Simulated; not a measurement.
# GeH2 (SMILES [GeH2]): r2SCAN/STO-3G

What is the electronic atomisation energy of GeH2 at r2SCAN/STO-3G? 

Program for the calculation: unnamed code.

41 further runs of the same task are left out: 7 that didn't finish, 34 set aside as unsound or not needed.

**1. The system as given**

GeH2 has 3 atoms, charge 0, and is taken as a singlet. SMILES: `[GeH2]`. Geometry: relaxed at PBE0-D4/def2-TZVP.

Bond lengths: Ge1–H2 1.595 Å, Ge1–H3 1.594 Å. Angles: H2–Ge1–H3 90.6°.

**2. The energy at r2SCAN/STO-3G**

molecule.yaml

```yaml
crystal:
  periodic: [false, false, false]
  atoms:
    - symbol: Ge
      position_ang: [-0.570100, 0.405100, -0.263700]
    - symbol: H
      position_ang: [0.783000, 0.743600, 0.509000]
    - symbol: H
      position_ang: [-0.212900, -1.148700, -0.245300]
basis:
  gaussian:
    orbitals: STO-3G
hamiltonian:
  xc: {name: r2SCAN}
accuracy: high
```

Run with:

```bash
$ dft run molecule.yaml --threads 1 --pin off --max-ram 2610MiB --events-out events.jsonl --progress --plain --runs-dir runs
```

The log of the run:

```text
Warning: RAYON_NUM_THREADS=1 ignored (pool sized by the plan → 1); use --threads N
Functional definition: r2SCAN
  name "r2SCAN"
  parameter k0 = 0.174
  parameter k1 = 0.065
  parameter a1 = 4.9479
  exchange = r2scan_x(k0 = k0, k1 = k1, a1 = a1)
  correlation = r2scan_c
235 factors; integrals over basis functions are off by at most 1.3e-8 eV
mean field evaluation 1: about -55834.1508 eV, gradient 1.1e2 eV
mean field evaluation 2: about -55886.2445 eV, gradient 5.0e1 eV
mean field evaluation 4: about -55897.3929 eV, gradient 5.8e0 eV
mean field evaluation 8: about -55897.5249 eV, gradient 4.0e-2 eV
mean field evaluation 16: about -55897.5249 eV, gradient 3.2e-6 eV
mean field evaluation 32: about -55860.6496 eV, gradient 6.0e1 eV
mean field -55897.52490126 eV, -2054.1961514180 hartree, gradient 1.4e-9 eV, S^2 0.000000; 2 other end points of the search recorded, 0 dependent functions left out
reference -55897.52490159 eV, -2054.1961514301 hartree; 17, 17 occupied and 3, 3 virtual orbitals, 235 factors
Total energy: -55897.52490159 eV, -2054.1961514301 hartree
```

It took 2.1 s on 1 thread of AMD EPYC 7R43 (Zen 3), shared host; peak memory 0.13 GiB.

**3. The Ge atom at the same level**

in.yaml

```yaml
crystal:
  periodic: [false, false, false]
  atoms:
    - symbol: Ge
      position_ang: [0.000000, 0.000000, 0.000000]
basis:
  gaussian:
    orbitals: STO-3G
magnetization:
  spin_polarized: true
  initial_magnetization: 2
accuracy: high
hamiltonian:
  xc: r2scan
```

Run the same way, it converges to -2052.92746 Eh (log not shown).

**4. The H atom at the same level**

molecule.yaml

```yaml
basis:
  gaussian: {orbitals: STO-3G}
crystal:
  periodic: [false, false, false]
  atoms:
    - {symbol: H, position_ang: [0.000000, 0.000000, 0.000000]}
magnetization: {spin_polarized: true, initial_magnetization: 1}
hamiltonian: {xc: {name: r2SCAN}}
accuracy: high
```

Run the same way, it converges to -0.46646 Eh (log not shown).

**5. What came out**

Level: r2SCAN/STO-3G.

| quantity | value |
| --- | --- |
| molecule: total energy | -2054.19615 Eh |
| Ge atom: total energy | -2052.92746 Eh |
| Ge atom: ⟨S²⟩ | 2.233 |
| H atom: total energy | -0.46646 Eh |
| H atom: ⟨S²⟩ | 0.750 |
| electronic atomisation energy | 9.137 eV |

What this shows: Taking the molecule apart into free atoms costs 9.14 eV (211 kcal/mol), before zero-point energy and without spin-orbit coupling. In a minimal basis such a difference can be off by several eV, whatever the method. ⟨S²⟩ (Ge atom) is 2.23 where a pure triplet has 2.00: the reference is spin-contaminated.
